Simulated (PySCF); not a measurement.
# C2H2BrF: NMR shieldings, spin-spin couplings, relativistic core levels, part 2 of 2

PySCF 2.14.0. Atoms count from 0. The steps go on from the part before.

### 6 NMR shieldings: PBE0/pcJ-1 Br:dyall-v2z, non-relativistic

Job settings and geometry (Å):

```
{"job": {"kind": "hnmr", "xc": "PBE0", "basis": {"default": "pcJ-1", "Br": "dyall-v2z"}, "rel": "nr"}, "charge": 0, "multiplicity": 1}
C     -0.617160    -0.416659     0.228182
C      0.427295     0.344466    -0.072022
F      0.862064     1.310788     0.712292
Br     1.449439     0.181018    -1.637301
H     -1.146591    -0.241092     1.166487
H     -0.945256    -1.206030    -0.445157
```

Level: PBE0/pcJ-1 Br:dyall-v2z GIAO NMR shielding, non-relativistic, Gaussian nuclei, gas phase.

The log of the run:

```text
non-relativistic SCF
coarse grid: 27936 points
cycle   1  E = -2750.8200760056  dE = -2.089e+01  |g| = 2.270e+00  |ddm| = 2.242e+00
cycle   2  E = -2750.7428818402  dE =  7.719e-02  |g| = 1.205e+00  |ddm| = 7.991e-01
cycle   3  E = -2750.8016779453  dE = -5.880e-02  |g| = 7.154e-01  |ddm| = 9.210e-01
cycle   4  E = -2750.8948259427  dE = -9.315e-02  |g| = 1.934e-01  |ddm| = 5.370e-01
cycle   5  E = -2750.9018878850  dE = -7.062e-03  |g| = 3.553e-02  |ddm| = 1.387e-01
cycle   6  E = -2750.9020475908  dE = -1.597e-04  |g| = 1.467e-02  |ddm| = 3.206e-02
cycle   7  E = -2750.9020781935  dE = -3.060e-05  |g| = 2.087e-03  |ddm| = 9.653e-03
cycle   8  E = -2750.9020788545  dE = -6.610e-07  |g| = 6.125e-04  |ddm| = 2.267e-03
final grid: 57840 points
cycle   9  E = -2750.9021104479  dE =  5.941e-08  |g| = 8.304e-04  |ddm| = 1.480e-03
cycle  10  E = -2750.9021103025  dE =  1.454e-07  |g| = 1.183e-03  |ddm| = 1.822e-03
cycle  11  E = -2750.9021106231  dE = -3.205e-07  |g| = 9.243e-05  |ddm| = 9.927e-04
cycle  12  E = -2750.9021106244  dE = -1.310e-09  |g| = 2.100e-05  |ddm| = 7.874e-05
converged SCF energy = -2750.9021106244
check of the scalar solution
cycle   1  E = -2750.9021106244  dE = -2.751e+03  |FDS-SDF| = 2.100e-05
cycle   2  E = -2750.9021106243  dE =  6.185e-11  |FDS-SDF| = 2.813e-05
converged, E = -2750.9021106243

Field gradients (au) and densities at the nuclei (bohr^-3)
atom        Vxx        Vyy        Vzz        centre      nuclear mean
  0 C     -0.0564    -0.0824     0.1388        125.273        125.270
  1 C     -0.1367    -0.2463     0.3830        125.337        125.334
  2 F     -1.3047    -1.5957     2.9003        444.836        444.810
  3 Br    -3.6818    -4.1409     7.8227      29275.660      29251.832
  4 H     -0.1375    -0.1636     0.3012          0.463          0.463
  5 H     -0.1384    -0.1665     0.3049          0.465          0.465

Core orbital energies (eV)
atom   shell        mean    spread
  3 Br 1s       -13148.887   0.000
  3 Br 2s        -1704.387   0.000
  3 Br 3s         -239.213   0.000
  3 Br 4s          -22.307   0.000
  3 Br 2p        -1534.845   0.108
  3 Br 3p         -179.446   0.372
  3 Br 3d          -72.969   0.406

Shielding tensors (ppm)
atom      isotropic    diamagn.    paramagn.     s11        s22        s33       span
  0 C        81.95      256.43     -174.48     -18.51     119.50     144.87     163.39
  1 C        15.16      246.54     -231.37     -79.36      44.64      80.21     159.57
  2 F       228.87      472.91     -244.05     160.93     259.31     266.36     105.43
  3 Br     1975.63     3122.93    -1147.30    1427.59    1571.26    2928.04    1500.45
  4 H        26.19       29.20       -3.02      22.59      24.42      31.55       8.96
  5 H        26.42       29.24       -2.81      23.90      23.94      31.44       7.54
```

Wall time 29 s (1 thread of Arm Neoverse N1, shared host); peak memory 0.88 GiB.

### 7 Spin-spin couplings: PBE0/pcJ-1 Br:dyall-v2z, non-relativistic

Job settings and geometry (Å):

```
{"job": {"kind": "hj", "xc": "PBE0", "basis": {"default": "pcJ-1", "Br": "dyall-v2z"}, "rel": "nr", "atoms": [3]}, "charge": 0, "multiplicity": 1}
C     -0.617160    -0.416659     0.228182
C      0.427295     0.344466    -0.072022
F      0.862064     1.310788     0.712292
Br     1.449439     0.181018    -1.637301
H     -1.146591    -0.241092     1.166487
H     -0.945256    -1.206030    -0.445157
```

Method: PBE0/pcJ-1 Br:dyall-v2z indirect spin-spin coupling, non-relativistic, Gaussian nuclei, gas phase.

The log of the run:

```text
non-relativistic SCF
coarse grid: 27936 points
cycle   1  E = -2750.8200760056  dE = -2.089e+01  |g| = 2.270e+00  |ddm| = 2.242e+00
cycle   2  E = -2750.7428818402  dE =  7.719e-02  |g| = 1.205e+00  |ddm| = 7.991e-01
cycle   3  E = -2750.8016779453  dE = -5.880e-02  |g| = 7.154e-01  |ddm| = 9.210e-01
cycle   4  E = -2750.8948259427  dE = -9.315e-02  |g| = 1.934e-01  |ddm| = 5.370e-01
cycle   5  E = -2750.9018878850  dE = -7.062e-03  |g| = 3.553e-02  |ddm| = 1.387e-01
cycle   6  E = -2750.9020475908  dE = -1.597e-04  |g| = 1.467e-02  |ddm| = 3.206e-02
cycle   7  E = -2750.9020781935  dE = -3.060e-05  |g| = 2.087e-03  |ddm| = 9.653e-03
cycle   8  E = -2750.9020788545  dE = -6.610e-07  |g| = 6.125e-04  |ddm| = 2.267e-03
final grid: 57840 points
cycle   9  E = -2750.9021104479  dE =  5.941e-08  |g| = 8.304e-04  |ddm| = 1.480e-03
cycle  10  E = -2750.9021103025  dE =  1.454e-07  |g| = 1.183e-03  |ddm| = 1.822e-03
cycle  11  E = -2750.9021106231  dE = -3.205e-07  |g| = 9.243e-05  |ddm| = 9.927e-04
cycle  12  E = -2750.9021106244  dE = -1.310e-09  |g| = 2.100e-05  |ddm| = 7.874e-05
converged SCF energy = -2750.9021106244
two-component SCF
cycle   1  E = -2750.9021106244  dE = -2.751e+03  |FDS-SDF| = 2.100e-05
cycle   2  E = -2750.9021106243  dE =  5.502e-11  |FDS-SDF| = 2.813e-05
converged, E = -2750.9021106243

Indirect spin-spin couplings
  i        j     bonds      J/Hz   K/1e19 T2/J   anisotropy/Hz
  3  79Br   0  13C    2        1.45        1.91       -77.1
  3  79Br   1  13C    1     -216.26     -284.73       275.2
  3  79Br   2  19F    2      -61.05      -21.48       445.8
  3  79Br   4   1H    3       10.70        3.54        50.8
  3  79Br   5   1H    3       -1.11       -0.37        18.2
```

Run time: 56 s. Hardware: 1 thread of Arm Neoverse N1, shared host; peak memory 0.68 GiB.

### 8 NMR shieldings: PBE0/pcJ-1 Br:dyall-v2z, spin-free

Job settings and geometry (Å):

```
{"job": {"kind": "hnmr", "xc": "PBE0", "basis": {"default": "pcJ-1", "Br": "dyall-v2z"}, "rel": "sf"}, "charge": 0, "multiplicity": 1}
C     -0.617160    -0.416659     0.228182
C      0.427295     0.344466    -0.072022
F      0.862064     1.310788     0.712292
Br     1.449439     0.181018    -1.637301
H     -1.146591    -0.241092     1.166487
H     -0.945256    -1.206030    -0.445157
```

Method: PBE0/pcJ-1 Br:dyall-v2z GIAO NMR shielding, spin-free X2C, Gaussian nuclei, gas phase.

The log of the run:

```text
spin-free SCF
coarse grid: 27936 points
cycle   1  E = -2783.1099863794  dE =  4.161e-01  |g| = 5.717e-01  |ddm| = 2.160e+00
cycle   2  E = -2783.0236295221  dE =  8.636e-02  |g| = 8.524e-01  |ddm| = 7.724e-01
cycle   3  E = -2783.1643096643  dE = -1.407e-01  |g| = 9.084e-02  |ddm| = 5.369e-01
cycle   4  E = -2783.1656528910  dE = -1.343e-03  |g| = 6.133e-02  |ddm| = 1.207e-01
cycle   5  E = -2783.1663564890  dE = -7.036e-04  |g| = 1.054e-02  |ddm| = 4.802e-02
cycle   6  E = -2783.1663748047  dE = -1.832e-05  |g| = 2.836e-03  |ddm| = 8.376e-03
cycle   7  E = -2783.1663766228  dE = -1.818e-06  |g| = 5.998e-04  |ddm| = 2.666e-03
final grid: 57840 points
cycle   8  E = -2783.1665588359  dE = -1.942e-08  |g| = 1.032e-03  |ddm| = 1.645e-03
cycle   9  E = -2783.1665587053  dE =  1.306e-07  |g| = 1.261e-03  |ddm| = 1.802e-03
cycle  10  E = -2783.1665589828  dE = -2.776e-07  |g| = 1.318e-04  |ddm| = 1.071e-03
cycle  11  E = -2783.1665589831  dE = -2.588e-10  |g| = 1.160e-04  |ddm| = 1.489e-04
cycle  12  E = -2783.1665589862  dE = -3.100e-09  |g| = 1.127e-05  |ddm| = 7.957e-05
converged SCF energy = -2783.1665589862
check of the scalar solution
cycle   1  E = -2783.1665589862  dE = -2.783e+03  |FDS-SDF| = 1.127e-05
cycle   2  E = -2783.1665589862  dE =  0.000e+00  |FDS-SDF| = 1.456e-05
converged, E = -2783.1665589862

Field gradients (au) and densities at the nuclei (bohr^-3)
atom        Vxx        Vyy        Vzz        centre      nuclear mean
  0 C     -0.0545    -0.0815     0.1360        125.844        125.842
  1 C     -0.1354    -0.2465     0.3819        125.914        125.911
  2 F     -1.3094    -1.5954     2.9048        449.589        449.570
  3 Br    -3.9334    -4.4189     8.3523      40814.038      40754.285
  4 H     -0.1374    -0.1637     0.3011          0.463          0.463
  5 H     -0.1384    -0.1665     0.3049          0.465          0.465
without picture change
  3 Br                           8.6374                     66241.535

Core orbital energies (eV)
atom   shell        mean    spread
  3 Br 1s       -13365.405   0.000
  3 Br 2s        -1754.592   0.000
  3 Br 3s         -247.581   0.000
  3 Br 4s          -22.949   0.000
  3 Br 2p        -1546.349   0.109
  3 Br 3p         -181.201   0.376
  3 Br 3d          -71.291   0.416

Shielding tensors (ppm)
atom      isotropic    diamagn.    paramagn.     s11        s22        s33       span
  0 C        82.69      256.51     -173.82     -17.08     120.19     144.95     162.03
  1 C        13.58      246.79     -233.21     -80.84      43.35      78.24     159.08
  2 F       227.36      473.09     -245.73     159.50     258.36     264.22     104.72
  3 Br     1954.06     3136.89    -1182.83    1368.67    1524.14    2969.37    1600.70
  4 H        26.20       29.22       -3.02      22.63      24.42      31.55       8.92
  5 H        26.45       29.26       -2.81      23.95      23.97      31.42       7.46
```

Wall time 32 s (1 thread of Arm Neoverse N1, shared host); peak memory 0.88 GiB.

### 9 Spin-spin couplings: PBE0/pcJ-1 Br:dyall-v2z, spin-free

Job settings and geometry (Å):

```
{"job": {"kind": "hj", "xc": "PBE0", "basis": {"default": "pcJ-1", "Br": "dyall-v2z"}, "rel": "sf", "atoms": [3]}, "charge": 0, "multiplicity": 1}
C     -0.617160    -0.416659     0.228182
C      0.427295     0.344466    -0.072022
F      0.862064     1.310788     0.712292
Br     1.449439     0.181018    -1.637301
H     -1.146591    -0.241092     1.166487
H     -0.945256    -1.206030    -0.445157
```

With the program's defaults for keys left out, this is: PBE0/pcJ-1 Br:dyall-v2z indirect spin-spin coupling, X2C without spin-orbit coupling, Gaussian nuclei, gas phase.

The log of the run:

```text
spin-free SCF
coarse grid: 27936 points
cycle   1  E = -2783.1099863794  dE =  4.161e-01  |g| = 5.717e-01  |ddm| = 2.160e+00
cycle   2  E = -2783.0236295221  dE =  8.636e-02  |g| = 8.524e-01  |ddm| = 7.724e-01
cycle   3  E = -2783.1643096643  dE = -1.407e-01  |g| = 9.084e-02  |ddm| = 5.369e-01
cycle   4  E = -2783.1656528910  dE = -1.343e-03  |g| = 6.133e-02  |ddm| = 1.207e-01
cycle   5  E = -2783.1663564890  dE = -7.036e-04  |g| = 1.054e-02  |ddm| = 4.802e-02
cycle   6  E = -2783.1663748047  dE = -1.832e-05  |g| = 2.836e-03  |ddm| = 8.376e-03
cycle   7  E = -2783.1663766228  dE = -1.818e-06  |g| = 5.998e-04  |ddm| = 2.666e-03
final grid: 57840 points
cycle   8  E = -2783.1665588359  dE = -1.942e-08  |g| = 1.032e-03  |ddm| = 1.645e-03
cycle   9  E = -2783.1665587053  dE =  1.306e-07  |g| = 1.261e-03  |ddm| = 1.802e-03
cycle  10  E = -2783.1665589828  dE = -2.776e-07  |g| = 1.318e-04  |ddm| = 1.071e-03
cycle  11  E = -2783.1665589831  dE = -2.588e-10  |g| = 1.160e-04  |ddm| = 1.489e-04
cycle  12  E = -2783.1665589862  dE = -3.100e-09  |g| = 1.127e-05  |ddm| = 7.957e-05
converged SCF energy = -2783.1665589862
two-component SCF
cycle   1  E = -2783.1665589862  dE = -2.783e+03  |FDS-SDF| = 1.127e-05
cycle   2  E = -2783.1665589861  dE =  7.276e-12  |FDS-SDF| = 1.456e-05
converged, E = -2783.1665589861

Indirect spin-spin couplings
  i        j     bonds      J/Hz   K/1e19 T2/J   anisotropy/Hz
  3  79Br   0  13C    2       -1.61       -2.12       -82.1
  3  79Br   1  13C    1     -254.61     -335.23       287.9
  3  79Br   2  19F    2      -81.25      -28.58       465.1
  3  79Br   4   1H    3        9.44        3.13        54.4
  3  79Br   5   1H    3       -1.76       -0.58        19.8
```

Wall time 68 s (1 thread of Arm Neoverse N1, shared host); peak memory 0.73 GiB.

### 10 Shieldings side by side

```csv
run,Br3,C1,F2,C0,H4,H5,time
"step 3, PBE0/pcJ-1 Br:dyall-v2z, spin–orbit",2277.9,34.4,233.4,82.8,25.9,26.3,1.8 min
"step 6, PBE0/pcJ-1 Br:dyall-v2z, non-relativistic",1975.6,15.2,228.9,82.0,26.2,26.4,29 s
"step 8, PBE0/pcJ-1 Br:dyall-v2z, spin-free",1954.1,13.6,227.4,82.7,26.2,26.4,32 s
```

### 11 Summary of results

This closing draws on all 2 parts.

```
                                                                     quantity                                                         value
                                                                  point group                                                            Cs
                                         rotational constants (main isotopes)                                         10.72, 3.11, 2.41 GHz
energy from spin-orbit coupling (step 3, PBE0/pcJ-1 Br:dyall-v2z, spin–orbit)                                                    -0.0780 Eh
                     shieldings (step 3, PBE0/pcJ-1 Br:dyall-v2z, spin–orbit)  C0 82.8, C1 34.4, F2 233.4, Br3 2277.9, H4 25.9, H5 26.3 ppm
energy from spin-orbit coupling (step 4, PBE0/pcJ-1 Br:dyall-v2z, spin–orbit)                                                    -0.0780 Eh
       largest reduced coupling (step 4, PBE0/pcJ-1 Br:dyall-v2z, spin–orbit)                     Br3–C1: J = -232.9 Hz, K = -307·10¹⁹ T²/J
       Br3 3d5/2 binding energy (step 5, PBE0/pcJ-1 Br:dyall-v2z, spin–orbit)                                        76.7 eV, 3d3/2 77.8 eV
energy from spin-orbit coupling (step 5, PBE0/pcJ-1 Br:dyall-v2z, spin–orbit)                                                    -0.0780 Eh
               shieldings (step 6, PBE0/pcJ-1 Br:dyall-v2z, non-relativistic)  C0 82.0, C1 15.2, F2 228.9, Br3 1975.6, H4 26.2, H5 26.4 ppm
 largest reduced coupling (step 7, PBE0/pcJ-1 Br:dyall-v2z, non-relativistic)                     Br3–C1: J = -216.3 Hz, K = -285·10¹⁹ T²/J
                      shieldings (step 8, PBE0/pcJ-1 Br:dyall-v2z, spin-free)  C0 82.7, C1 13.6, F2 227.4, Br3 1954.1, H4 26.2, H5 26.4 ppm
        largest reduced coupling (step 9, PBE0/pcJ-1 Br:dyall-v2z, spin-free)                     Br3–C1: J = -254.6 Hz, K = -335·10¹⁹ T²/J
```

**Reading.** The optimisation took 7 steps and gained 0.084 eV; among the close pairs (by a distance rule), C1–Br3 changed most, from 1.921 to 1.877 Å. No frequency check was run at this level, so the end point may be a saddle. In step 3, Br3 has the widest tensor, 1435 ppm. Br3 moves most between the runs, by 324 ppm; the labels say what changes from run to run.
